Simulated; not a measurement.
# Ti2TeAs2: one candidate of a structure search, part 2 of 3

Aim: relax a trial structure of Ti2TeAs2 and see where it ends.

DFT PBE, scalar-relativistic, plane waves, PAW.

## 3. Coarse relaxation

Input file input.yaml:

```yaml
crystal:
  lattice:
    - [-1.95943083, 1.95943083, 6.15022594]
    - [1.95943083, -1.95943083, 6.15022594]
    - [1.95943083, 1.95943083, -6.15022594]
  atoms:
    - { symbol: Ti, position: [0.5, 0.0, 0.5] }
    - { symbol: Ti, position: [0.0, 0.5, 0.5] }
    - { symbol: Te, position: [0.0, 0.0, 0.0] }
    - { symbol: As, position: [0.35299999, 0.35299999, 0.0] }
    - { symbol: As, position: [0.64700001, 0.64700001, 0.0] }
basis:
  ecutwfc: 420
kpoints:
  mp_grid: { grid: [6, 6, 6] }
hamiltonian:
  xc: pbe
scf:
  occupations: { method: gaussian, width: 0.1 }
  lower_state_search: "off"
output:
  forces: true
  stress: true
  eigenvalues: true
relax:
  adjacent_minimum: "off"
  f_tol: 0.04
  max_steps: 70
  cell: { stress_tol: 0.4 }
```

Launch:

```
> dft run input.yaml --threads 1 --pin off --max-ram 2560MiB --backend cpu --events-out ev --progress --plain --runs-dir out
```

The log of the run:

```text
Warning: RAYON_NUM_THREADS=1 ignored (pool sized by the plan → 1); use --threads N
basis.fft_grid_basis auto: the FFT boxes are laid along the combinations [[1, 0, 1], [0, 1, 1], [0, 0, 1]] of the cell's own vectors, 3.919, 3.919 and 6.746 Å long. The dense box has 27×27×48 points. Along the cell's own vectors, as sized, it would have 48×48×48, 3.16 times as many. Of the 16 symmetry operations that the crystal satisfies within crystal.symmetry.tolerance (time reversal apart; of a slab, those that keep its plane) the dense box along the cell's own vectors carries 16, and the one as laid loses 12 of those. basis.fft_grid_basis: typed keeps the cell's own vectors: state it where this run's energies or levels are differenced outside the engine with another run's, or held beside a run that keeps those vectors.
Engine: dft, aarch64-unknown-linux-gnu
Pseudopotentials: kind: paw
Pseudopotential: Ti, paw, valence charge 12, recommended cutoff 420 eV (normal), Ti.paw
Pseudopotential: Te, paw, valence charge 16, recommended cutoff 420 eV (normal), Te.paw
Pseudopotential: As, paw, valence charge 15, recommended cutoff 420 eV (normal), As.paw
Functional definition: PBE
  parameter kappa = 0.804
  parameter beta = 0.06672455060314922
  exchange = pbe_x(kappa = kappa, mu = beta*pi^2/3)
  correlation = pbe_c(beta = beta)
Crystal: 5 atoms, lattice volume = 94.452 Å³
Basis set: ecut = 420 eV, 1881 PW (Γ), FFT grids on a1+a3, a2+a3, a3, exchange–correlation on 54×54×96 points (8 copies of the dense FFT grid, shifted against one another)
Bands: 42, of which v1, the nominal top of the filled ones, is band 35 counted from 1 (34 counted from 0)
Symmetry: 16 space group operations
Space group: I4/mmm (ITA 139), of the structure as read, at distance tolerance 4.6e-5 Å
k-points: 30 of 216
Non-local potential: Ti, projectors of the file, l = 0: 3, l = 1: 2, l = 2: 3, l = 3: 1
Non-local potential: Te, projectors of the file, l = 0: 2, l = 1: 2, l = 2: 2, l = 3: 2
Non-local potential: As, projectors of the file, l = 0: 2, l = 1: 2, l = 2: 3, l = 3: 1
PAW form: soft (Blöchl's): semilocal exchange-correlation on the pseudo side does not see the compensation charge
PAW one-centre angular grid: Ti, 590 points (default); XC on 64 Gauss nodes
PAW one-centre angular grid: Te, 590 points (default); XC on 64 Gauss nodes
PAW one-centre angular grid: As, 590 points (default); XC on 64 Gauss nodes
Initial density: superposition of atomic densities (neutral atoms: chi_scale 0, normalization atom), corrected by the library's trained network
Initial wavefunctions: pseudopotential atomic-orbital guess
Functional: x = pbe(κ = 0.804, μ = 0.2195149727645171), c = pbe(β = 0.06672455060314922)
SCF iter   1: F=—  HF=-21674.571565 eV  |F-HF|=—  |Δ(HF+E_count)|=         —  Δρ=1.62e-2  dr2=4.75e-1  ethr=1.77e-3  ⟨swp⟩=6.3  Hψ=4920  notcnv=0
preconditioner: auto → LDOS  [metal: Δε(μ)=0.034 eV  Ē_g=6.976 eV  σ=0.100 eV  W_gap=0.19  n_scr=32 (ndim 8)  ℏωp=18.7 eV  f_vac=0.047  D(μ)=4.19/eV (n_scr^D=32)  β→1.0]
SCF iter   2: F=—  HF=-21674.529684 eV  |F-HF|=—  |Δ(HF+E_count)|=   4.19e-2  Δρ=4.17e-3  dr2=1.35e-2  ethr=6.78e-4  ⟨swp⟩=2.1  Hψ=1808  notcnv=0  defer=49
SCF iter   3: F=—  HF=-21674.529635 eV  |F-HF|=—  |Δ(HF+E_count)|=   4.88e-5  Δρ=1.57e-3  dr2=4.51e-3  ethr=1.93e-5  ⟨swp⟩=2.0  Hψ=2243  notcnv=0  defer=49
SCF iter   4: F=—  HF=-21674.528402 eV  |F-HF|=—  |Δ(HF+E_count)|=   1.23e-3  Δρ=7.93e-4  dr2=1.01e-3  ethr=6.45e-6  ⟨swp⟩=2.0  Hψ=2049  notcnv=0  defer=49
SCF iter   5: F=—  HF=-21674.528239 eV  |F-HF|=—  |Δ(HF+E_count)|=   1.64e-4  Δρ=9.95e-5  dr2=9.79e-6  ethr=1.45e-6  ⟨swp⟩=2.0  Hψ=1436  notcnv=0  defer=49
SCF iter   6: F=—  HF=-21674.528189 eV  |F-HF|=—  |Δ(HF+E_count)|=   5.00e-5  Δρ=2.65e-5  dr2=1.07e-6  ethr=1.40e-8  ⟨swp⟩=2.0  Hψ=2098  notcnv=0  defer=49
SCF iter   7: F=-21674.528189 eV  HF=-21674.528189 eV  |F-HF|=9.61e-9  |Δ(HF+E_count)|=   3.01e-8  Δρ=5.62e-6  dr2=2.18e-8  ethr=1.43e-10  ⟨swp⟩=8.8  Hψ=6268  notcnv=0
SCF 1 converged in 7 iterations: F = -21674.528189 eV  dr2 = 2.18e-8
relax step   1: F+E_penalty+E_count = -21674.52818862 eV  Δ(F+E_penalty+E_count) = +0.000e0 eV  max|allowed force component| = 1.602e-1 eV/Å  Δτ_max = 0.0000 Å  P = +87.014 GPa  Ω = 94.452 Å³  (7 SCF iters, dr2 threshold 1.00e-7 eV, accepted)
Crystal: 5 atoms, lattice volume = 103.781 Å³
Basis set: ecut = 420 eV, 2033 PW (Γ), FFT grids on a1+a3, a2+a3, a3, exchange–correlation on 54×54×96 points (8 copies of the dense FFT grid, shifted against one another)
Initial density: handed on by an earlier stage of this run
Initial wavefunctions: those handed on with the density
SCF iter   1: F=—  HF=-21681.442669 eV  |F-HF|=—  |Δ(HF+E_count)|=         —  Δρ=4.24e-2  dr2=5.39e0  ethr=3.10e-3  ⟨swp⟩=7.6  Hψ=5270  notcnv=0
preconditioner: auto → LDOS  [metal: Δε(μ)=0.056 eV  Ē_g=6.979 eV  σ=0.100 eV  W_gap=0.30  n_scr=32 (ndim 8)  ℏωp=17.9 eV  f_vac=0.089  D(μ)=3.18/eV (n_scr^D=24)  β→1.0]
SCF iter   2: F=—  HF=-21681.059857 eV  |F-HF|=—  |Δ(HF+E_count)|=   3.83e-1  Δρ=2.75e-2  dr2=2.04e0  ethr=3.10e-3  ⟨swp⟩=3.0  Hψ=2107  notcnv=0  defer=41
SCF iter   3: F=—  HF=-21680.853021 eV  |F-HF|=—  |Δ(HF+E_count)|=   2.07e-1  Δρ=3.86e-3  dr2=2.90e-2  ethr=2.91e-3  ⟨swp⟩=2.4  Hψ=1637  notcnv=0  defer=41
SCF iter   4: F=—  HF=-21680.850376 eV  |F-HF|=—  |Δ(HF+E_count)|=   2.65e-3  Δρ=1.47e-3  dr2=3.40e-3  ethr=4.15e-5  ⟨swp⟩=2.5  Hψ=2085  notcnv=0  defer=41
SCF iter   5: F=—  HF=-21680.850103 eV  |F-HF|=—  |Δ(HF+E_count)|=   2.73e-4  Δρ=3.95e-4  dr2=2.03e-4  ethr=4.86e-6  ⟨swp⟩=2.0  Hψ=2062  notcnv=0  defer=41
SCF iter   6: F=—  HF=-21680.849974 eV  |F-HF|=—  |Δ(HF+E_count)|=   1.28e-4  Δρ=1.72e-4  dr2=7.38e-5  ethr=2.90e-7  ⟨swp⟩=2.0  Hψ=2060  notcnv=0  defer=41
SCF iter   7: F=—  HF=-21680.849970 eV  |F-HF|=—  |Δ(HF+E_count)|=   4.19e-6  Δρ=5.45e-5  dr2=4.04e-6  ethr=1.05e-7  ⟨swp⟩=2.0  Hψ=1445  notcnv=0  defer=41
SCF iter   8: F=-21680.849970 eV  HF=-21680.849970 eV  |F-HF|=8.18e-8  |Δ(HF+E_count)|=   3.66e-7  Δρ=1.12e-5  dr2=1.49e-7  ethr=7.14e-10  ⟨swp⟩=11.5  Hψ=6068  notcnv=0
the search or the solves at the SCF's close seem to have found levels that the self-consistency loop had missed (the run counts 1). By its estimate they hold under 1e-12 electrons; where the run keeps them, the occupations were computed again with them
SCF 2 converged in 8 iterations: F = -21680.849970 eV  dr2 = 1.49e-7
relax step   2: F+E_penalty+E_count = -21680.84996958 eV  Δ(F+E_penalty+E_count) = -6.322e0 eV  max|allowed force component| = 5.299e-1 eV/Å  Δτ_max = 0.0087 Å  P = +56.062 GPa  Ω = 103.781 Å³  energy of the carried Pulay correction = -3.605e-3 eV  (8 SCF iters, dr2 threshold 5.00e-7 eV, accepted)
Crystal: 5 atoms, lattice volume = 112.995 Å³
Basis set: ecut = 420 eV, 2181 PW (Γ), FFT grids on a1+a3, a2+a3, a3, exchange–correlation on 54×54×96 points (8 copies of the dense FFT grid, shifted against one another)
SCF iter   1: F=—  HF=-21685.515333 eV  |F-HF|=—  |Δ(HF+E_count)|=         —  Δρ=3.27e-2  dr2=3.43e0  ethr=3.10e-3  ⟨swp⟩=7.0  Hψ=5472  notcnv=0
preconditioner: auto → LDOS  [metal: Δε(μ)=0.030 eV  Ē_g=6.602 eV  σ=0.100 eV  W_gap=0.17  n_scr=32 (ndim 8)  ℏωp=17.1 eV  f_vac=0.106  D(μ)=3.48/eV (n_scr^D=32)  β→1.0]
SCF iter   2: F=—  HF=-21685.242772 eV  |F-HF|=—  |Δ(HF+E_count)|=   2.73e-1  Δρ=2.14e-2  dr2=1.25e0  ethr=3.10e-3  ⟨swp⟩=2.9  Hψ=1930  notcnv=0  defer=43
SCF iter   3: F=—  HF=-21685.132925 eV  |F-HF|=—  |Δ(HF+E_count)|=   1.10e-1  Δρ=3.77e-3  dr2=3.09e-2  ethr=1.79e-3  ⟨swp⟩=2.4  Hψ=1610  notcnv=0  defer=39
SCF iter   4: F=—  HF=-21685.129733 eV  |F-HF|=—  |Δ(HF+E_count)|=   3.19e-3  Δρ=1.04e-3  dr2=1.89e-3  ethr=4.42e-5  ⟨swp⟩=2.0  Hψ=1887  notcnv=0  defer=38
SCF iter   5: F=—  HF=-21685.129225 eV  |F-HF|=—  |Δ(HF+E_count)|=   5.08e-4  Δρ=3.23e-4  dr2=9.03e-5  ethr=2.70e-6  ⟨swp⟩=2.0  Hψ=2065  notcnv=0  defer=38
SCF iter   6: F=—  HF=-21685.129254 eV  |F-HF|=—  |Δ(HF+E_count)|=   2.94e-5  Δρ=1.65e-4  dr2=6.51e-5  ethr=1.29e-7  ⟨swp⟩=2.0  Hψ=2191  notcnv=0  defer=38
SCF iter   7: F=—  HF=-21685.129255 eV  |F-HF|=—  |Δ(HF+E_count)|=   5.01e-7  Δρ=5.97e-5  dr2=7.42e-6  ethr=9.30e-8  ⟨swp⟩=2.0  Hψ=1430  notcnv=0  defer=38
SCF iter   8: F=-21685.129254 eV  HF=-21685.129254 eV  |F-HF|=2.70e-7  |Δ(HF+E_count)|=   5.81e-7  Δρ=1.09e-5  dr2=3.56e-7  ethr=7.14e-10  ⟨swp⟩=10.0  Hψ=6572  notcnv=0
SCF 3 converged in 8 iterations: F = -21685.129254 eV  dr2 = 3.56e-7
relax step   3: F+E_penalty+E_count = -21685.12925396 eV  Δ(F+E_penalty+E_count) = -4.279e0 eV  max|allowed force component| = 6.500e-1 eV/Å  Δτ_max = 0.0270 Å  P = +34.571 GPa  Ω = 112.995 Å³  energy of the carried Pulay correction = -6.849e-3 eV  (8 SCF iters, dr2 threshold 5.00e-7 eV, accepted)
[... from here on, the SCF cycles and remarks between the steps are left out ...]
relax step   4: F+E_penalty+E_count = -21687.91916897 eV  Δ(F+E_penalty+E_count) = -2.790e0 eV  max|allowed force component| = 7.150e-1 eV/Å  Δτ_max = 0.0431 Å  P = +18.848 GPa  Ω = 122.188 Å³  energy of the carried Pulay correction = -9.814e-3 eV  (8 SCF iters, dr2 threshold 5.00e-7 eV, accepted)
relax step   5: F+E_penalty+E_count = -21689.53506766 eV  Δ(F+E_penalty+E_count) = -1.616e0 eV  max|allowed force component| = 7.131e-1 eV/Å  Δτ_max = 0.0841 Å  P = +7.914 GPa  Ω = 129.994 Å³  energy of the carried Pulay correction = -1.214e-2 eV  (7 SCF iters, dr2 threshold 5.00e-7 eV, accepted)
relax step   6: F+E_penalty+E_count = -21690.44145523 eV  Δ(F+E_penalty+E_count) = -9.064e-1 eV  max|allowed force component| = 7.394e-1 eV/Å  Δτ_max = 0.1423 Å  P = +1.983 GPa  Ω = 132.278 Å³  energy of the carried Pulay correction = -1.280e-2 eV  (8 SCF iters, dr2 threshold 5.00e-7 eV, accepted)
relax step   7: F+E_penalty+E_count = -21690.55679072 eV  Δ(F+E_penalty+E_count) = -1.153e-1 eV  max|allowed force component| = 1.877e0 eV/Å  Δτ_max = 0.1491 Å  P = +1.372 GPa  Ω = 130.076 Å³  energy of the carried Pulay correction = -1.217e-2 eV  (7 SCF iters, dr2 threshold 5.00e-7 eV, accepted)
relax step   8: F+E_penalty+E_count = -21690.78413358 eV  Δ(F+E_penalty+E_count) = -2.273e-1 eV  max|allowed force component| = 1.310e-1 eV/Å  Δτ_max = 0.1911 Å  P = -0.060 GPa  Ω = 123.193 Å³  energy of the carried Pulay correction = -1.012e-2 eV  (7 SCF iters, dr2 threshold 5.00e-7 eV, accepted)
relax step   9: F+E_penalty+E_count = -21690.88012115 eV  Δ(F+E_penalty+E_count) = -9.599e-2 eV  max|allowed force component| = 1.976e-1 eV/Å  Δτ_max = 0.0671 Å  P = -0.198 GPa  Ω = 116.807 Å³  energy of the carried Pulay correction = -8.109e-3 eV  (6 SCF iters, dr2 threshold 5.00e-7 eV, accepted)
relax step  10: F+E_penalty+E_count = -21690.92961522 eV  Δ(F+E_penalty+E_count) = -4.949e-2 eV  max|allowed force component| = 3.879e-1 eV/Å  Δτ_max = 0.0899 Å  P = +0.381 GPa  Ω = 110.006 Å³  energy of the carried Pulay correction = -5.828e-3 eV  (7 SCF iters, dr2 threshold 5.00e-7 eV, accepted)
relax step  11: F+E_penalty+E_count = -21690.93737356 eV  Δ(F+E_penalty+E_count) = -7.758e-3 eV  max|allowed force component| = 1.817e-1 eV/Å  Δτ_max = 0.0235 Å  P = +0.203 GPa  Ω = 109.559 Å³  energy of the carried Pulay correction = -5.673e-3 eV  (6 SCF iters, dr2 threshold 5.00e-7 eV, accepted)
relax step  12: F+E_penalty+E_count = -21690.93965524 eV  Δ(F+E_penalty+E_count) = -2.282e-3 eV  max|allowed force component| = 6.146e-3 eV/Å  Δτ_max = 0.0195 Å  P = -0.043 GPa  Ω = 109.394 Å³  energy of the carried Pulay correction = -5.616e-3 eV  (6 SCF iters, dr2 threshold 5.00e-7 eV, accepted)
relax step  13: F+E_penalty+E_count = -21691.57966329 eV  Δ(F+E_penalty+E_count) = -6.400e-1 eV  max|allowed force component| = 7.069e-3 eV/Å  Δτ_max = 0.0000 Å  P = +7.207 GPa  Ω = 109.394 Å³  stress off target by 1.06e1 GPa  SCF on the basis re-selected at this cell (its energy is not comparable with the rows above)  (9 SCF iters)
relax step  14: F+E_penalty+E_count = -21691.76792855 eV  Δ(F+E_penalty+E_count) = -1.883e-1 eV  max|allowed force component| = 4.355e-3 eV/Å  Δτ_max = 0.0154 Å  P = +3.341 GPa  Ω = 113.711 Å³  energy of the carried Pulay correction = -7.337e-4 eV  (7 SCF iters, dr2 threshold 5.00e-7 eV, accepted)
relax step  15: F+E_penalty+E_count = -21691.83053632 eV  Δ(F+E_penalty+E_count) = -6.261e-2 eV  max|allowed force component| = 3.144e-2 eV/Å  Δτ_max = 0.0017 Å  P = +0.523 GPa  Ω = 116.822 Å³  energy of the carried Pulay correction = -1.500e-3 eV  (7 SCF iters, dr2 threshold 5.00e-7 eV, accepted)
relax step  16: F+E_penalty+E_count = -21691.83140129 eV  Δ(F+E_penalty+E_count) = -8.650e-4 eV  max|allowed force component| = 8.645e-3 eV/Å  Δτ_max = 0.0101 Å  P = -0.034 GPa  Ω = 118.227 Å³  energy of the carried Pulay correction = -1.934e-3 eV  (6 SCF iters, dr2 threshold 5.00e-7 eV, accepted)
iter 1 solved again at ethr=8.79e-8 eV; its pass at ethr=3.10e-3 eV (dr2=6.15e-5 eV) is discarded
SCF iter   1: F=—  HF=-21691.831770 eV  |F-HF|=—  |Δ(HF+E_count)|=         —  Δρ=3.10e-4  dr2=2.95e-6  ethr=8.79e-8  ⟨swp⟩=3.9  Hψ=7937  notcnv=0
preconditioner: auto → Kerker (q_TF=auto, 2.500 Å⁻¹)  [metal: Δε(μ)=0.011 eV  Ē_g=5.758 eV  σ=0.100 eV  W_gap=0.06  n_scr=34 (ndim 8)  ℏωp=16.7 eV  f_vac=0.000  D(μ)=8.01/eV (n_scr^D=88)]
SCF iter   2: F=—  HF=-21691.832446 eV  |F-HF|=—  |Δ(HF+E_count)|=   6.77e-4  Δρ=1.58e-4  dr2=9.61e-7  ethr=4.21e-9  ⟨swp⟩=2.0  Hψ=2232  notcnv=0
SCF iter   3: F=—  HF=-21691.832673 eV  |F-HF|=—  |Δ(HF+E_count)|=   2.27e-4  Δρ=2.92e-5  dr2=6.08e-8  ethr=1.37e-9  ⟨swp⟩=2.0  Hψ=1562  notcnv=0
SCF iter   4: F=—  HF=-21691.832681 eV  |F-HF|=—  |Δ(HF+E_count)|=   7.65e-6  Δρ=2.80e-6  dr2=9.46e-9  ethr=8.69e-11  ⟨swp⟩=2.0  Hψ=2105  notcnv=0
iter 5 did not close the SCF: its close was put off for the readings that it lacked (scf_convergence_deferred on its scf_iter line)
SCF iter   5: F=-21691.832681 eV  HF=-21691.832681 eV  |F-HF|=1.75e-9  |Δ(HF+E_count)|=   6.46e-9  Δρ=1.12e-6  dr2=2.41e-9  ethr=1.35e-11  ⟨swp⟩=2.5  Hψ=1939  notcnv=0
SCF iter   6: F=-21691.832681 eV  HF=-21691.832681 eV  |F-HF|=1.46e-11  |Δ(HF+E_count)|=   2.37e-9  Δρ=3.34e-7  dr2=2.25e-10  ethr=3.44e-12  ⟨swp⟩=3.4  Hψ=4287  notcnv=0
SCF 17 converged in 6 iterations: F = -21691.832681 eV  dr2 = 2.25e-10
relax step  17: F+E_penalty+E_count = -21691.83268079 eV  Δ(F+E_penalty+E_count) = -1.279e-3 eV  max|allowed force component| = 8.755e-3 eV/Å  Δτ_max = 0.0000 Å  P = -0.056 GPa  Ω = 118.227 Å³  stress off target by 1.80e-1 GPa  SCF on the basis re-selected at this cell (its energy is not comparable with the rows above)  (6 SCF iters)
basis re-selected at this cell: Δ(F+E_penalty+E_count) = -1.279e-3 eV, ΔP = -0.022 GPa vs the last step (what re-selecting the basis moved, of the pressure what is left beyond the Pulay correction that the steps carried, after the strain that the cell walked since its last selection, with what the two solves' SCF thresholds leave and, on support functions, any second-order correction that the steps lacked; it is no measure of the basis error at this ecutwfc). This SCF's stress stands 1.80e-1 GPa from its target on what of the cell is left free (relax.cell.stress_tol is 4.00e-1 GPa) and its largest allowed force component is 8.76e-3 eV/Å (relax.f_tol is 4.00e-2 eV/Å): within both
SCF converged after 6 iterations
Free energy (F): -21691.832681 eV
Harris-Foulkes:  -21691.832681 eV  (|F-HF|=1.46e-11)
Internal energy: -21691.792641 eV  (E = F + TS)
E sigma→0 (E₀):  -21691.812661 eV
Entropy (-TS):   -0.040040 eV (-8.008 meV/atom)
Fermi energy:    10.343836 eV
--- Per-component energies (eV) ---
  E_band       = -1119.888445
  E_kinetic    = 929.698886
  E_local      = -7013.145042  (includes V_loc(G=0)·N_el)
  E_nonlocal   = -1631.319276
  E_hartree    = 3679.696752
  E_xc         = -476.610751
  E_vxc        = -505.189449  (∫ρ·V_xc dr)
  E_paw        = -10429.234493  (= ΣΔE_a)
  E_vpaw       = -259.328073  (= ΣTr[D̂ρ^β])
  E_aug_tail   = 0.000081  (compensation charges beyond the density's cutoff)
  E_ewald      = -6750.878798
  E_smearing   = -0.040040  (= −TS)
  E_closure    = 0.000000  (closes the sum)
  Σ components = -21691.832681   (vs F -21691.832681, Δ=0.00e0)
--- Forces (eV/Å), atoms counted from 1 ---
  atom   1  Ti    -0.00000000     0.00000000     0.00000000
  atom   2  Ti     0.00000000     0.00000000     0.00000000
  atom   3  Te     0.00000000     0.00000000    -0.00000000
  atom   4  As     0.00000000    -0.00000000     0.00875503
  atom   5  As    -0.00000000     0.00000000    -0.00875503
  max |Σ_I F_I| component: 3.47e-18 eV/Å
--- Stress (GPa, compression-positive) ---
        0.006401       0.000000       0.000000
        0.000000       0.006401      -0.000000
       -0.000000      -0.000000      -0.180106
  P = ⅓ Tr σ = -0.0558 GPa (-0.558 kbar)
--- Band table (eV; the first three rows and the last of 30) ---
  k-point 0: bands = ["-47.3923", "-47.3873", "-27.2549", "-27.2488", "-27.2169", "-27.2169", "-27.1873", "-25.3026", "-25.2358", "-25.2358", "-25.2016", "-25.1984", "-25.1984", "-25.1339", "-25.1321", "-25.1277", "-25.1235", "-23.7920", "-23.7920", "-23.6677", "-23.6604", "-23.5679", "-23.5679", "-2.9912", "-1.1079", "1.4809", "6.3389", "6.3728", "6.3728", "6.9300", "7.6404", "7.6404", "8.7687", "8.9928", "8.9928", "10.2963", "10.5668", "10.5668", "11.0803", "11.2294", "11.4891", "12.1661"]
  k-point 1: bands = ["-47.3916", "-47.3878", "-27.2670", "-27.2530", "-27.2172", "-27.2172", "-27.1878", "-25.3026", "-25.2351", "-25.2351", "-25.2014", "-25.1985", "-25.1984", "-25.1350", "-25.1316", "-25.1278", "-25.1235", "-23.7946", "-23.7674", "-23.6663", "-23.6614", "-23.5749", "-23.5623", "-2.7704", "-1.1421", "1.3337", "5.7886", "6.2438", "6.6404", "6.6586", "7.2326", "7.6992", "8.3073", "8.4065", "9.6984", "10.6239", "10.7403", "11.0728", "11.1474", "11.3481", "11.5946", "11.8423"]
  k-point 2: bands = ["-47.3901", "-47.3888", "-27.2908", "-27.2614", "-27.2177", "-27.2177", "-27.1889", "-25.3027", "-25.2338", "-25.2336", "-25.2011", "-25.1986", "-25.1984", "-25.1372", "-25.1307", "-25.1279", "-25.1237", "-23.8003", "-23.7190", "-23.6634", "-23.6633", "-23.5885", "-23.5507", "-2.2472", "-1.2074", "1.0663", "4.8583", "4.9218", "6.5437", "6.8539", "7.3433", "7.6115", "7.8210", "9.5515", "10.1574", "10.7343", "10.9061", "11.0331", "11.1069", "11.1487", "11.3248", "12.2980"]
  k-point 29: bands = ["-47.3922", "-47.3874", "-27.2549", "-27.2488", "-27.2169", "-27.2169", "-27.1873", "-25.3027", "-25.2360", "-25.2360", "-25.2014", "-25.1981", "-25.1981", "-25.1341", "-25.1318", "-25.1272", "-25.1240", "-23.7922", "-23.7922", "-23.6702", "-23.6584", "-23.5679", "-23.5679", "-2.4164", "-1.5495", "0.5400", "5.7020", "5.7020", "7.6623", "7.8328", "8.7167", "8.7167", "8.8633", "9.3337", "9.3337", "10.1461", "10.2934", "10.2934", "10.4358", "10.8544", "11.4856", "12.1088"]
--- Relaxed structure (15 steps of the walk, 15 accepted, 2 SCFs on fresh bases) ---
  F+E_penalty+E_count = -21691.83268079 eV   max|allowed force component| = 8.755e-3 eV/Å   (the final SCF, on the basis selected at the relaxed cell)
  cell:  # Å, volume = 118.2266 Å³
    - [-2.5691095363055703, 2.56910953630557, 4.478062319344619]
    - [2.5691095363055703, -2.56910953630557, 4.478062319344619]
    - [2.5691095363055703, 2.56910953630557, -4.478062319344619]
  atoms:
    - { symbol: Ti, position: [0.5, 2.609041083909432e-19, 0.5] }
    - { symbol: Ti, position: [2.6090410839094353e-19, 0.5, 0.5] }
    - { symbol: Te, position: [2.6090410839094324e-19, 2.6090410839094444e-19, 2.6440659800475546e-33] }
    - { symbol: As, position: [0.3603541675046494, 0.3603541675046494, -9.613998399811406e-34] }
    - { symbol: As, position: [0.6396458324953505, 0.6396458324953505, -2.2383644740236324e-33] }
```

It took 2.7 min on 1 thread of Arm Neoverse V1, shared host; peak memory 0.48 GiB.

The steps of the relaxation:

```csv
step,energy from step 1 (eV/cell),largest force component (eV/Å),pressure (GPa),volume (Å³)
1,0.0000,0.1602,87.01,94.45
2,-6.3218,0.5299,56.06,103.78
3,-10.6011,0.6500,34.57,113.00
4,-13.3910,0.7150,18.85,122.19
5,-15.0069,0.7131,7.91,129.99
6,-15.9133,0.7394,1.98,132.28
7,-16.0286,1.8772,1.37,130.08
8,-16.2559,0.1310,-0.06,123.19
9,-16.3519,0.1976,-0.20,116.81
10,-16.4014,0.3879,0.38,110.01
11,-16.4092,0.1817,0.20,109.56
12,-16.4115,0.0061,-0.04,109.39
13,-17.0515,0.0071,7.21,109.39
14,-17.2397,0.0044,3.34,113.71
15,-17.3023,0.0314,0.52,116.82
16,-17.3032,0.0086,-0.03,118.23
17,-17.3045,0.0088,-0.06,118.23
```

Step 1 is the start. Steps 13, 17 each repeat the geometry before them on a plane-wave basis chosen anew, so the energy can jump there without any move.

Lengths and angles in the start's conventional setting:

|  | before | after | change |
| --- | --- | --- | --- |
| a (Å) | 3.919 | 5.138 | +31.1 % |
| b (Å) | 3.919 | 5.138 | +31.1 % |
| c (Å) | 12.300 | 8.956 | -27.2 % |
| volume (Å³/atom) | 18.89 | 23.65 | +25.2 % |
| shortest distance (Å) | 1.959 | 2.501 | +27.7 % |
| space group (0.01 Å) | I4/mmm | I4/mmm | same |

The end holds layers, chains or molecules that no bond joins, and this functional has no dispersion term, so the space between them comes out too large.

The run keeps the 16 symmetry operations of the start, so it could not have lowered the symmetry.

(Part 2 of 3 ends here.)
